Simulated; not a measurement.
This script for a single point in a Gaussian basis of CH4AlBF2Si, SMILES FC1[BH][Al]([F])[SiH2]1 with the DFT code, driven from Python holds a mistake.

`ch4albf2si.py`
```python
# -*- coding: utf-8 -*-
'''Single point of CH4AlBF2Si in a Gaussian basis.'''

import json
import sys

import dft as az
from ase import Atoms
import numpy as np


def main():
    atoms = Atoms(['F', 'C', 'B', 'Al', 'F', 'Si', 'H', 'H', 'H', 'H'], positions=[
        (0.7461, -0.0607, 2.0592),
        (-0.1496, 0.329, 1.0087),
        (-1.0444, -0.9521, 0.5413),
        (-0.16, -0.8753, -1.4039),
        (-0.3516, -1.764, -2.9896),
        (0.8538, 0.8934, -0.4619),
        (-0.7962, 1.1514, 1.337),
        (-1.7472, -1.6423, 1.0936),
        (0.4331, 2.2057, -0.9306),
        (2.2989, 0.6637, -0.2509),
    ])
    system = az.Crystal.molecule_from_ase(atoms)

    calculation = (
        system.calculation()
        .basis(gaussian='cc-pVDZ')
        .functional('r2scan')
        .forces()
    )
    try:
        rep = calculation.report
    except az.DftError as error:
        sys.exit(f'{type(error).__name__}: {error}')

    for key in ('converged', 'free_energy_ev', 'reference_energy_ev', 'n_frozen', 'n_occupied', 'n_virtual'):
        print(f'{key:22s} {rep[key]}')

    symbols = [site.symbol for site in system.cartesian_sites]
    forces = np.array(rep['forces_ev_ang'])
    print('largest force', round(float(np.linalg.norm(forces, axis=1).max()), 4), 'eV/A, rms', round(float(np.sqrt((forces ** 2).mean())), 4))

    charges = rep['charge_distribution']
    dipole = np.array(charges['dipole_moment_e_ang']) * 4.803205
    print('dipole (D): {:.3f} {:.3f} {:.3f}, length {:.3f}'.format(*dipole, np.linalg.norm(dipole)))
    print('atom  Mulliken   Lowdin')
    for symbol, m, l in zip(symbols, charges['mulliken_charges_e'], charges['lowdin_charges_e']):
        print(f'{symbol:4s} {m:9.3f} {l:8.3f}')
    with open('ch4albf2si.json', 'w') as handle:
        json.dump({k: rep[k] for k in ('free_energy_ev', 'reference_energy_ev', 'n_occupied', 'n_virtual')}, handle, indent=1)


if __name__ == '__main__':
    main()
```

```console
$ python ch4albf2si.py
Traceback (most recent call last):
  File "ch4albf2si.py", line 56, in <module>
    main()
    ~~~~^^
  File "ch4albf2si.py", line 34, in main
    rep = calculation.report
          ^^^^^^^^^^^^^^^^^^
AttributeError: 'Calculation' object has no attribute 'report'
```

Find the fault and give the corrected script.

The fault: the calculation is never run. The change:

```diff
--- before
+++ after
@@ -33,3 +33,3 @@
     try:
-        rep = calculation.report
+        rep = calculation.run(threads=1).report
     except az.DftError as error:
```

After the fix:

```console
$ python ch4albf2si.py
converged              True
free_energy_ev         -21680.744202568454
reference_energy_ev    -21680.744202568454
n_frozen               0
n_occupied             [30, 30]
n_virtual              [82, 82]
largest force 4.6913 eV/A, rms 1.2368
dipole (D): -0.541 1.744 1.191, length 2.180
atom  Mulliken   Lowdin
F       -0.256    0.103
C        0.064   -0.060
B       -0.002   -0.117
Al       0.524   -0.061
F       -0.381   -0.031
Si       0.067    0.166
H        0.055    0.045
H       -0.014   -0.014
H       -0.036   -0.021
H       -0.020   -0.011
```

File `ch4albf2si.json` afterwards:
```json
{
 "free_energy_ev": -21680.744202568454,
 "reference_energy_ev": -21680.744202568454,
 "n_occupied": [
  30,
  30
 ],
 "n_virtual": [
  82,
  82
 ]
}
```

Total energies depend on the basis set; only differences at equal settings carry meaning. The geometry is a force-field or estimated start, not a minimum of this method, and the basis set is short of its limit. The Löwdin charges here are taken after orthogonalising the functions within each atom; they differ from plain Löwdin charges, and their signs can be unphysical. Wall time of the script: 10 s on 1 thread of Arm Neoverse V1, with other jobs on the host, peak memory 0.25 GiB.
